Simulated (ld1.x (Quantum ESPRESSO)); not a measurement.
**C: generating and testing an ultrasoft potential**

Aim: build the potential from the settings below, then test how well it stands in for the atom: other configurations, scattering, ghost states and the plane-wave cutoff that it needs.

Method: ld1.x (Quantum ESPRESSO) 7.5, PBE, scalar-relativistic.

### Step 1. The atom and the settings

The settings as typed:

```
element                 : carbon (C, Z = 6)
type                    : ultrasoft
frozen core             : [He]
valence charge          : 4
reference configuration : 2s2 2p1 (charge +1)
partial waves           : 2s (bound): rcut 0.85, rcutus 1.10 bohr; 2s channel at -0.75 Ry: rcut 0.85, rcutus 1.10 bohr; 2p (bound): rcut 1.05, rcutus 1.35 bohr; 2p channel at 2.9 Ry: rcut 1.05, rcutus 1.35 bohr; 3d channel at 0.4 Ry: rcut 0.95, rcutus 1.05 bohr; 3d channel at 3.1 Ry: rcut 0.95, rcutus 1.05 bohr
local potential         : all-electron potential smoothed inside 0.85 bohr (lloc = -1)
core correction         : a·sin(br)/r model core inside 0.75 bohr
augmentation charge     : built from norm-conserving waves at rcut, not smoothed further
```

The nodes and maxima of the atom's own shells, from an earlier all-electron run, set the scale for the radii.

All-electron outer shells of the reference configuration (PBE, scalar-relativistic, ld1.x):

```csv
shell,level (eV),outermost node (bohr),outermost maximum (bohr)
1s,-288.39,–,0.17
2s,-25.76,0.38,1.17
2p,-17.00,–,1.11
3d,-2.06,–,5.18
```

### Step 2. The generation run

C.in reads:

```
 &input
   title='C', zed=6., rel=1, dft='PBE', iswitch=3,
   config='[He] 2s2 2p1 3d-2',
   nld=3, rlderiv=1.50, eminld=-4.0, emaxld=5.0, deld=0.02
 /
 &inputp
   pseudotype=3, tm=.true., lloc=-1, rcloc=0.85,
   nlcc=.true., rcore=0.75,
   file_pseudopw='C.UPF', file_wfcaegen='ae.wfc', file_wfcncgen='nc.wfc', file_beta='beta', file_chi='chi', file_wfcusgen='us.wfc'
 /
6
2S  1  0   2.00   0.00  0.85  1.10  0.0
2S  1  0   0.00  -0.75  0.85  1.10  0.0
2P  2  1   1.00   0.00  1.05  1.35  0.0
2P  2  1   0.00   2.90  1.05  1.35  0.0
3D  3  2  -2.00   0.40  0.95  1.05  0.0
3D  3  2  -2.00   3.10  0.95  1.05  0.0
 &test
   configts(1)='2s2 2p1'
 /
```

The run is started by

```console
$ ld1.x < C.in > C.out
```

The output, C.out (without the banner and most projector matrices):

```text
     Program LD1 v.7.5
     --------------------------- All-electron run ----------------------------

     C
     scalar relativistic calculation

     atomic number is  6.00
     dft =PBE   lsd =0 sic =0 latt =0  beta=0.20 tr2=1.0E-14
     Exchange-correlation= PBE
                           (   1   4   3   4   0   0   0)
     mesh =1073 r(mesh) = 100.30751 a.u. xmin = -7.00 dx = 0.01250
     1 Ry =  13.60569312 eV, c = 137.03599908

     n l     nl                  e(Ry)          e(Ha)          e(eV)
     1 0     1S 1( 2.00)       -21.1966       -10.5983      -288.3940
     2 0     2S 1( 2.00)        -1.8932        -0.9466       -25.7584
     2 1     2P 1( 1.00)        -1.2498        -0.6249       -17.0049

     final scf error:  8.6E-15 reached in  21 iterations

     Etot =     -74.731642 Ry,     -37.365821 Ha,   -1016.775790 eV

     Ekin =      74.574708 Ry,      37.287354 Ha,    1014.640592 eV
     Encl =    -169.742865 Ry,     -84.871432 Ha,   -2309.469330 eV
     Eh   =      29.957005 Ry,      14.978502 Ha,     407.585813 eV
     Exc  =      -9.520490 Ry,      -4.760245 Ha,    -129.532864 eV

     normalization and overlap integrals

     s(1S/1S) =  1.000000  <r> =   0.2705  <r2> =    0.0992  r(max) =   0.1730
     s(2S/2S) =  1.000000  <r> =   1.4629  <r2> =    2.5502  r(max) =   1.1714
     s(2P/2P) =  1.000000  <r> =   1.5048  <r2> =    2.8401  r(max) =   1.1143

     ------------------------ End of All-electron run ------------------------

     --------------------- Generating US pseudopotential ---------------------

      Generating local potential from pseudized AE potential:
      Matching radius rcloc =   0.8500

      Local pseudo, rcloc= 0.846 Estimated cut-off energy=    32.00 Ry

      Computing core charge for nlcc:

       r > 0.76 : true rho core
       r < 0.76 : rho core = a sin(br)/r    a=   0.68  b=   3.63

      Integrated core pseudo-charge :   0.18

      Wfc   2S  rcut= 0.846  Using Troullier-Martins method
      Wfc-us  2S rcutus= 1.087  Estimated cut-off energy=    36.90 Ry

      Wfc   2S  rcut= 0.846  Using Troullier-Martins method
      Wfc-us  2S rcutus= 1.087  Estimated cut-off energy=    38.74 Ry

      Wfc   2P  rcut= 1.060  Using Troullier-Martins method
      Wfc-us  2P rcutus= 1.361  Estimated cut-off energy=    41.21 Ry

      Wfc   2P  rcut= 1.060  Using Troullier-Martins method
      Wfc-us  2P rcutus= 1.361  Estimated cut-off energy=    72.90 Ry

      Wfc   3D  rcut= 0.959  Using Troullier-Martins method
      Wfc-us  3D rcutus= 1.060  Estimated cut-off energy=    91.30 Ry

      Wfc   3D  rcut= 0.959  Using Troullier-Martins method
      Wfc-us  3D rcutus= 1.060  Estimated cut-off energy=    93.93 Ry

     ------------------- End of pseudopotential generation -------------------

     [... the all-electron block is printed once more ...]


     Computing logarithmic derivative in   1.49483
     Computing logarithmic derivative in   1.49483
     Computing the partial wave expansion
     R is outside the sphere for l=    0 j= 0.00
     R is outside the sphere for l=    0 j= 0.00
     R is outside the sphere for l=    1 j= 0.00
     R is outside the sphere for l=    1 j= 0.00
     R is outside the sphere for l=    2 j= 0.00
     R is outside the sphere for l=    2 j= 0.00

     ---------------------- Testing the pseudopotential ----------------------

     C
     scalar relativistic calculation

     atomic number is  6.00   valence charge is  4.00
     dft =PBE   lsd =0 sic =0 latt =0  beta=0.20 tr2=1.0E-14
     mesh =1073 r(mesh) = 100.30751 xmin = -7.00 dx = 0.01250

     n l     nl             e AE (Ry)        e PS (Ry)    De AE-PS (Ry)
     1 0     2S   1( 2.00)       -1.89321       -1.89322        0.00001
     2 1     2P   1( 1.00)       -1.24984       -1.24985        0.00001

     eps = 5.7E-15  iter =  3

     Etot =     -74.731642 Ry,     -37.365821 Ha,   -1016.775790 eV
     Etotps =   -10.113662 Ry,      -5.056831 Ha,    -137.603380 eV

     Ekin =       4.506684 Ry,       2.253342 Ha,      61.316563 eV
     Encl =     -19.686331 Ry,      -9.843166 Ha,    -267.846185 eV
     Ehrt =       5.530728 Ry,       2.765364 Ha,      75.249390 eV
     Ecxc =      -2.410028 Ry,      -1.205014 Ha,     -32.790104 eV
     (Ecc =      -0.144145 Ry,      -0.072072 Ha,      -1.961188 eV)
     Epseu=       1.945285 Ry,       0.972643 Ha,      26.466955 eV

     ---------------------- End of pseudopotential test ----------------------
```

Wall time 2 s (1 thread of Neoverse-N1, shared host). This counts the later configuration tests of the new file too.

All-electron and pseudo partial waves u(r) = r·R(r), from the program's wave files:

```csv
r (bohr),2s AE,2s PS,2p AE,2p PS
0.068,-0.2985,0.0630,0.0279,0.0099
0.135,-0.3751,0.1254,0.0912,0.0383
0.202,-0.3310,0.1883,0.1711,0.0837
0.270,-0.2212,0.2528,0.2577,0.1444
0.338,-0.0814,0.3178,0.3429,0.2162
0.405,0.0646,0.3821,0.4216,0.2940
0.473,0.2085,0.4471,0.4938,0.3759
0.540,0.3392,0.5101,0.5565,0.4555
0.608,0.4569,0.5720,0.6112,0.5315
0.675,0.5571,0.6299,0.6572,0.5988
0.742,0.6416,0.6836,0.6955,0.6563
0.810,0.7114,0.7326,0.7267,0.7035
0.878,0.7661,0.7748,0.7504,0.7391
0.945,0.8062,0.8088,0.7670,0.7633
1.013,0.8343,0.8347,0.7775,0.7778
1.080,0.8511,0.8511,0.7822,0.7839
1.148,0.8586,0.8586,0.7820,0.7835
1.215,0.8577,0.8577,0.7774,0.7782
1.283,0.8498,0.8498,0.7690,0.7692
1.350,0.8363,0.8363,0.7575,0.7575
1.418,0.8178,0.8178,0.7431,0.7431
1.485,0.7959,0.7959,0.7266,0.7266
1.553,0.7706,0.7706,0.7081,0.7081
1.620,0.7435,0.7435,0.6884,0.6884
1.688,0.7143,0.7143,0.6673,0.6673
1.755,0.6844,0.6844,0.6456,0.6456
```

### Step 3. Transferability test

C.test.in reads:

```
 &input
   title='C', zed=6., rel=1, dft='PBE', iswitch=2,
   config='[He] 2s2 2p1 3d-2'
 /
 &test
   file_pseudo='C.UPF', nconf=8,
   configts(1)='2s2 2p1',
   configts(2)='2s2 2p2',
   configts(3)='2s2 2p0',
   configts(4)='2s1 2p0',
   configts(5)='2s1 2p3',
   configts(6)='2s2 2p1.5',
   configts(7)='2s1 2p2',
   configts(8)='2s2 2p2.3'
 /
```

The run is started by

```console
$ ld1.x < C.test.in > C.test.out
```

C.test.out, the pseudopotential blocks:

```text
     ---------------------- Testing the pseudopotential ----------------------

     C
     scalar relativistic calculation

     atomic number is  6.00   valence charge is  4.00
     dft =PBE   lsd =0 sic =0 latt =0  beta=0.20 tr2=1.0E-14
     mesh =1073 r(mesh) = 100.30751 xmin = -7.00 dx = 0.01250

     n l     nl             e AE (Ry)        e PS (Ry)    De AE-PS (Ry)
     1 0     2S   1( 2.00)       -1.89321       -1.89322        0.00001
     2 1     2P   1( 1.00)       -1.24984       -1.24985        0.00001

     eps = 5.7E-15  iter =  3

     Etot =     -74.731642 Ry,     -37.365821 Ha,   -1016.775790 eV
     Etotps =   -10.113662 Ry,      -5.056831 Ha,    -137.603380 eV

     Ekin =       4.506684 Ry,       2.253342 Ha,      61.316563 eV
     Encl =     -19.686331 Ry,      -9.843166 Ha,    -267.846185 eV
     Ehrt =       5.530728 Ry,       2.765364 Ha,      75.249390 eV
     Ecxc =      -2.410028 Ry,      -1.205014 Ha,     -32.790104 eV
     (Ecc =      -0.144145 Ry,      -0.072072 Ha,      -1.961188 eV)
     Epseu=       1.945285 Ry,       0.972643 Ha,      26.466955 eV

     ---------------------- End of pseudopotential test ----------------------

     ---------------------- Testing the pseudopotential ----------------------

     C
     scalar relativistic calculation

     atomic number is  6.00   valence charge is  4.00
     dft =PBE   lsd =0 sic =0 latt =0  beta=0.20 tr2=1.0E-14
     mesh =1073 r(mesh) = 100.30751 xmin = -7.00 dx = 0.01250

     n l     nl             e AE (Ry)        e PS (Ry)    De AE-PS (Ry)
     1 0     2S   1( 2.00)       -1.01067       -1.01022       -0.00045
     2 1     2P   1( 2.00)       -0.38849       -0.38880        0.00031

     eps = 2.4E-15  iter =  6

     Etot =     -75.529950 Ry,     -37.764975 Ha,   -1027.637315 eV
     Etotps =   -10.912303 Ry,      -5.456151 Ha,    -148.469444 eV
     dEtot_ae =      -0.798307 Ry
     dEtot_ps =      -0.798641 Ry,   Delta E=       0.000334 Ry

     Ekin =       5.723254 Ry,       2.861627 Ha,      77.868836 eV
     Encl =     -24.161128 Ry,     -12.080564 Ha,    -328.728892 eV
     Ehrt =       8.755962 Ry,       4.377981 Ha,     119.130927 eV
     Ecxc =      -3.062453 Ry,      -1.531227 Ha,     -41.666801 eV
     (Ecc =      -0.144145 Ry,      -0.072072 Ha,      -1.961188 eV)
     Epseu=       1.832063 Ry,       0.916031 Ha,      24.926487 eV

     ---------------------- End of pseudopotential test ----------------------

     ---------------------- Testing the pseudopotential ----------------------

     C
     scalar relativistic calculation

     atomic number is  6.00   valence charge is  4.00
     dft =PBE   lsd =0 sic =0 latt =0  beta=0.20 tr2=1.0E-14
     mesh =1073 r(mesh) = 100.30751 xmin = -7.00 dx = 0.01250

     n l     nl             e AE (Ry)        e PS (Ry)    De AE-PS (Ry)
     1 0     2S   1( 2.00)       -2.96779       -2.96561       -0.00218
     2 1     2P   1( 0.00)       -2.33472       -2.32841       -0.00631  !

     eps = 2.5E-15  iter =  7

     Etot =     -72.956190 Ry,     -36.478095 Ha,    -992.619534 eV
     Etotps =    -8.340255 Ry,      -4.170128 Ha,    -113.474951 eV
     dEtot_ae =       1.775452 Ry
     dEtot_ps =       1.773407 Ry,   Delta E=       0.002045 Ry

     Ekin =       2.316032 Ry,       1.158016 Ha,      31.511222 eV
     Encl =     -13.709013 Ry,      -6.854506 Ha,    -186.520618 eV
     Ehrt =       2.642304 Ry,       1.321152 Ha,      35.950381 eV
     Ecxc =      -1.605941 Ry,      -0.802970 Ha,     -21.849936 eV
     (Ecc =      -0.144145 Ry,      -0.072072 Ha,      -1.961188 eV)
     Epseu=       2.016362 Ry,       1.008181 Ha,      27.434000 eV

     ---------------------- End of pseudopotential test ----------------------

     ---------------------- Testing the pseudopotential ----------------------

     C
     scalar relativistic calculation

     atomic number is  6.00   valence charge is  4.00
     dft =PBE   lsd =0 sic =0 latt =0  beta=0.20 tr2=1.0E-14
     mesh =1073 r(mesh) = 100.30751 xmin = -7.00 dx = 0.01250

     n l     nl             e AE (Ry)        e PS (Ry)    De AE-PS (Ry)
     1 0     2S   1( 1.00)       -4.12371       -4.11211       -0.01160  !
     2 1     2P   1( 0.00)       -3.53554       -3.51596       -0.01957  !

     eps = 2.6E-16  iter =  9

     Etot =     -69.413985 Ry,     -34.706993 Ha,    -944.425378 eV
     Etotps =    -4.803475 Ry,      -2.401738 Ha,     -65.354610 eV
     dEtot_ae =       5.317657 Ry
     dEtot_ps =       5.310187 Ry,   Delta E=       0.007470 Ry

     Ekin =       1.317113 Ry,       0.658556 Ha,      17.920231 eV
     Encl =      -7.182038 Ry,      -3.591019 Ha,     -97.716607 eV
     Ehrt =       0.697871 Ry,       0.348935 Ha,       9.495016 eV
     Ecxc =      -0.796151 Ry,      -0.398075 Ha,     -10.832181 eV
     (Ecc =      -0.144145 Ry,      -0.072072 Ha,      -1.961188 eV)
     Epseu=       1.159730 Ry,       0.579865 Ha,      15.778931 eV

     ---------------------- End of pseudopotential test ----------------------

     ---------------------- Testing the pseudopotential ----------------------

     C
     scalar relativistic calculation

     atomic number is  6.00   valence charge is  4.00
     dft =PBE   lsd =0 sic =0 latt =0  beta=0.20 tr2=1.0E-14
     mesh =1073 r(mesh) = 100.30751 xmin = -7.00 dx = 0.01250

     n l     nl             e AE (Ry)        e PS (Ry)    De AE-PS (Ry)
     1 0     2S   1( 1.00)       -1.04376       -1.04181       -0.00194
     2 1     2P   1( 3.00)       -0.41985       -0.42024        0.00040

     eps = 5.4E-15  iter =  9

     Etot =     -74.906837 Ry,     -37.453419 Ha,   -1019.159437 eV
     Etotps =   -10.290722 Ry,      -5.145361 Ha,    -140.012411 eV
     dEtot_ae =      -0.175195 Ry
     dEtot_ps =      -0.177060 Ry,   Delta E=       0.001866 Ry

     Ekin =       6.983326 Ry,       3.491663 Ha,      95.012992 eV
     Encl =     -24.130078 Ry,     -12.065039 Ha,    -328.306442 eV
     Ehrt =       8.610824 Ry,       4.305412 Ha,     117.156224 eV
     Ecxc =      -3.020186 Ry,      -1.510093 Ha,     -41.091718 eV
     (Ecc =      -0.144145 Ry,      -0.072072 Ha,      -1.961188 eV)
     Epseu=       1.265392 Ry,       0.632696 Ha,      17.216532 eV

     ---------------------- End of pseudopotential test ----------------------

     ---------------------- Testing the pseudopotential ----------------------

     C
     scalar relativistic calculation

     atomic number is  6.00   valence charge is  4.00
     dft =PBE   lsd =0 sic =0 latt =0  beta=0.20 tr2=1.0E-14
     mesh =1073 r(mesh) = 100.30751 xmin = -7.00 dx = 0.01250

     n l     nl             e AE (Ry)        e PS (Ry)    De AE-PS (Ry)
     1 0     2S   1( 2.00)       -1.42412       -1.42398       -0.00014
     2 1     2P   1( 1.50)       -0.78795       -0.78834        0.00038

     eps = 2.1E-15  iter =  6

     Etot =     -75.238653 Ry,     -37.619327 Ha,   -1023.674027 eV
     Etotps =   -10.620813 Ry,      -5.310406 Ha,    -144.503521 eV
     dEtot_ae =      -0.507011 Ry
     dEtot_ps =      -0.507151 Ry,   Delta E=       0.000140 Ry

     Ekin =       5.233322 Ry,       2.616661 Ha,      71.202974 eV
     Encl =     -22.126555 Ry,     -11.063277 Ha,    -301.047117 eV
     Ehrt =       7.144238 Ry,       3.572119 Ha,      97.202309 eV
     Ecxc =      -2.761520 Ry,      -1.380760 Ha,     -37.572396 eV
     (Ecc =      -0.144145 Ry,      -0.072072 Ha,      -1.961188 eV)
     Epseu=       1.889702 Ry,       0.944851 Ha,      25.710709 eV

     ---------------------- End of pseudopotential test ----------------------

     ---------------------- Testing the pseudopotential ----------------------

     C
     scalar relativistic calculation

     atomic number is  6.00   valence charge is  4.00
     dft =PBE   lsd =0 sic =0 latt =0  beta=0.20 tr2=1.0E-14
     mesh =1073 r(mesh) = 100.30751 xmin = -7.00 dx = 0.01250

     n l     nl             e AE (Ry)        e PS (Ry)    De AE-PS (Ry)
     1 0     2S   1( 1.00)       -1.90007       -1.89875       -0.00132
     2 1     2P   1( 2.00)       -1.25670       -1.25766        0.00096

     eps = 2.4E-15  iter =  7

     Etot =     -74.088243 Ry,     -37.044121 Ha,   -1008.021894 eV
     Etotps =    -9.471393 Ry,      -4.735696 Ha,    -128.864865 eV
     dEtot_ae =       0.643400 Ry
     dEtot_ps =       0.642269 Ry,   Delta E=       0.001130 Ry

     Ekin =       6.020306 Ry,       3.010153 Ha,      81.910430 eV
     Encl =     -19.890780 Ry,      -9.945390 Ha,    -270.627847 eV
     Ehrt =       5.497337 Ry,       2.748668 Ha,      74.795078 eV
     Ecxc =      -2.398808 Ry,      -1.199404 Ha,     -32.637445 eV
     (Ecc =      -0.144145 Ry,      -0.072072 Ha,      -1.961188 eV)
     Epseu=       1.300553 Ry,       0.650276 Ha,      17.694919 eV

     ---------------------- End of pseudopotential test ----------------------

     ---------------------- Testing the pseudopotential ----------------------

     C
     scalar relativistic calculation

     atomic number is  6.00   valence charge is  4.00
     dft =PBE   lsd =0 sic =0 latt =0  beta=0.20 tr2=1.0E-14
     mesh =1073 r(mesh) = 100.30751 xmin = -7.00 dx = 0.01250

     n l     nl             e AE (Ry)        e PS (Ry)    De AE-PS (Ry)
     1 0     2S   1( 2.00)       -0.79555       -0.79492       -0.00063
     2 1     2P   1( 2.30)       -0.18408       -0.18427        0.00019

     eps = 2.4E-15  iter =  9

     Etot =     -75.615089 Ry,     -37.807544 Ha,   -1028.795691 eV
     Etotps =   -10.997522 Ry,      -5.498761 Ha,    -149.628908 eV
     dEtot_ae =      -0.883446 Ry
     dEtot_ps =      -0.883860 Ry,   Delta E=       0.000414 Ry

     Ekin =       5.905741 Ry,       2.952870 Ha,      80.351698 eV
     Encl =     -25.162651 Ry,     -12.581326 Ha,    -342.355312 eV
     Ehrt =       9.669561 Ry,       4.834780 Ha,     131.561076 eV
     Ecxc =      -3.211329 Ry,      -1.605664 Ha,     -43.692352 eV
     (Ecc =      -0.144145 Ry,      -0.072072 Ha,      -1.961188 eV)
     Epseu=       1.801156 Ry,       0.900578 Ha,      24.505983 eV

     ---------------------- End of pseudopotential test ----------------------
```

Energies count from the reference configuration 2s2 2p1; the error is all-electron less pseudo. The frozen-core shift comes from a second all-electron run, not shown, with the core orbitals held at their reference shape; it is that run's ΔE less the relaxed one.

| valence configuration | charge | ΔE all-electron (eV) | error AE − PS (meV) | frozen-core shift (meV) |
| --- | --- | --- | --- | --- |
| 2s2 2p2 | 0 | -10.862 | +4.5 | +0.2 |
| 2s2 2p0 | +2 | 24.156 | +28 | +1.6 |
| 2s1 2p0 | +3 | 72.350 | +102 | +13 |
| 2s1 2p3 | 0 | -2.384 | +25 | +0.5 |
| 2s2 2p1.5 | +0.5 | -6.898 | +1.9 | +0.1 |
| 2s1 2p2 | +1 | 8.754 | +15 | +0.5 |
| 2s2 2p2.3 | -0.3 | -12.020 | +5.6 | +0.2 |

### Step 4. Logarithmic derivatives

Taken from the files of the generation run. The phase is arctan(r·u′/u) with u = r·R, unwrapped, with energies in Ry. A pole is an energy at which the radial function vanishes at the test radius. The pseudo phase is shifted by a multiple of π to meet the all-electron one at the reference energy. Levels narrower than the energy grid can be missing from the poles. The last column is the largest difference on the grid between −1 and +1 Ry.

| channel | radius (bohr) | reference (Ry) | poles AE | poles PS | window around the reference with phases within 0.05 rad (Ry) | largest difference near zero (rad) |
| --- | --- | --- | --- | --- | --- | --- |
| s | 1.50 | -1.89 | 1.62 | 1.62 | the whole range | 0.000 |
| p | 1.50 | -1.25 | 1.30 | 1.31 | the whole range | 0.000 |
| d | 1.50 | 0.40 | none | none | the whole range | 0.000 |

Phases (rad) along the scan:

| E (Ry) | p AE | p PS | d AE | d PS |
| --- | --- | --- | --- | --- |
| -4.00 | 1.097 | 1.097 | 1.267 | 1.267 |
| -3.52 | 1.030 | 1.030 | 1.252 | 1.252 |
| -3.04 | 0.930 | 0.931 | 1.235 | 1.235 |
| -2.56 | 0.769 | 0.769 | 1.216 | 1.216 |
| -2.08 | 0.480 | 0.480 | 1.193 | 1.193 |
| -1.60 | -0.032 | -0.032 | 1.165 | 1.165 |
| -1.12 | -0.644 | -0.644 | 1.133 | 1.133 |
| -0.64 | -1.054 | -1.053 | 1.092 | 1.092 |
| -0.16 | -1.279 | -1.279 | 1.041 | 1.041 |
| 0.32 | -1.413 | -1.413 | 0.974 | 0.974 |
| 0.80 | -1.502 | -1.502 | 0.885 | 0.885 |
| 1.28 | -1.568 | -1.567 | 0.760 | 0.760 |
| 1.76 | -1.620 | -1.620 | 0.582 | 0.582 |
| 2.24 | -1.665 | -1.665 | 0.326 | 0.326 |
| 2.72 | -1.707 | -1.707 | -0.016 | -0.016 |
| 3.20 | -1.748 | -1.748 | -0.389 | -0.389 |
| 3.68 | -1.791 | -1.791 | -0.707 | -0.707 |
| 4.16 | -1.838 | -1.839 | -0.939 | -0.939 |
| 4.64 | -1.893 | -1.895 | -1.099 | -1.099 |

### Step 5. What came out

```
                                                quantity                  value
                                                 cutoffs         not determined
                                            bound ghosts         not determined
                            largest test error (AE − PS)  +102 meV, for 2s1 2p0
largest phase difference near zero energy, channels read              0.000 rad
```

**Reading.** The worst unpolarised test, 2s1 2p0, is off by 102 meV on 72.4 eV; by total energies transferability rates as fair for so large an energy. That test lies far up in energy; among those under 40 eV, nearer to bonding, the largest error is 28 meV. Freezing the core alone would shift it much less, so the error comes from the pseudisation. Ghosts could not be judged. Near zero energy the phases of the channels with partial waves agree within 0.001 rad. These are tests on the free atom; a crystal test is still owed.
